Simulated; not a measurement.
# CH7FGaN: the cost of one run

Program: an electronic-structure code, Gaussian basis. Level of theory: PBE0-D4, def2-SVP first, then def2-TZVP. These are calculated values, not measurements.

152 further runs of the same task are left out: 152 set aside as unsound or not needed. Runs told in other sessions of the task aren't counted.

## Step 1: Where the work starts

The guess: 11 atoms, charge 0, spin multiplicity 1.

Atoms are counted from 1 here; the program's logs count them from 0.

Bond lengths: Ga1–H2 1.725 Å, Ga1–C3 2.006 Å, Ga1–N4 1.815 Å, Ga1–H5 1.831 Å, Ga1–F6 2.105 Å, C3–H7 1.092 Å, C3–H8 1.092 Å, C3–H9 1.094 Å, N4–H10 1.012 Å, N4–H11 1.011 Å, H5–F6 1.132 Å. Angles: H2–Ga1–C3 118.4°, H2–Ga1–N4 109.0°, H2–Ga1–H5 40.7°, H2–Ga1–F6 73.1°, C3–Ga1–N4 128.4°, C3–Ga1–H5 120.6°, C3–Ga1–F6 109.2°, N4–Ga1–H5 108.2°, N4–Ga1–F6 102.7°, H5–Ga1–F6 32.5°, Ga1–C3–H7 110.5°, Ga1–C3–H8 112.1°, Ga1–C3–H9 109.2°, H7–C3–H8 108.3°, H7–C3–H9 108.4°, H8–C3–H9 108.2°, Ga1–N4–H10 125.4°, Ga1–N4–H11 124.9° and more.

As a file:

```tsv
atom	x (Å)	y (Å)	z (Å)
Ga1	0.0315	0.1026	0.2703
H2	0.9574	1.0264	1.3944
C3	0.1573	0.5652	-1.6771
N4	-1.3341	-0.7043	1.1523
H5	1.5447	-0.0606	1.2887
F6	1.6903	-1.0763	0.8098
H7	1.1904	0.7916	-1.9506
H8	-0.4627	1.4257	-1.9367
H9	-0.1771	-0.2895	-2.2721
H10	-1.3241	-0.9724	2.1286
H11	-2.2736	-0.8083	0.7924
```

Distances that are to change: Ga1–F6 2.11 Å, H2–H5 1.24 Å, Ga1–H2 1.72 Å, H5–F6 1.13 Å.

## Step 2: Relaxing the guess with the reacting distances held

Input file hold/in.yaml:

```yaml
crystal:
  periodic: [false, false, false]
  atoms:
    - {symbol: Ga, position_ang: [0.031500, 0.102600, 0.270300]}
    - {symbol: H, position_ang: [0.957400, 1.026400, 1.394400]}
    - {symbol: C, position_ang: [0.157300, 0.565200, -1.677100]}
    - {symbol: N, position_ang: [-1.334100, -0.704300, 1.152300]}
    - {symbol: H, position_ang: [1.544700, -0.060600, 1.288700]}
    - {symbol: F, position_ang: [1.690300, -1.076300, 0.809800]}
    - {symbol: H, position_ang: [1.190400, 0.791600, -1.950600]}
    - {symbol: H, position_ang: [-0.462700, 1.425700, -1.936700]}
    - {symbol: H, position_ang: [-0.177100, -0.289500, -2.272100]}
    - {symbol: H, position_ang: [-1.324100, -0.972400, 2.128600]}
    - {symbol: H, position_ang: [-2.273600, -0.808300, 0.792400]}
basis:
  gaussian: {orbitals: def2-SVP}
hamiltonian: {xc: pbe0, dispersion: d4}
relax: {f_tol: 0.04, max_steps: 150, escape_saddle: false, constraints: [{distance: [0, 5]}, {distance: [1, 4]}, {distance: [0, 1]}, {distance: [4, 5]}]}
```

Command:

```
$ dft run in.yaml --threads 8 --pin off --events-out ev --progress --plain --max-ram 19148MiB
```

**Question.** How long does this run take on 8 threads of Intel Xeon 6975P-C, shared host?

About 6 s.
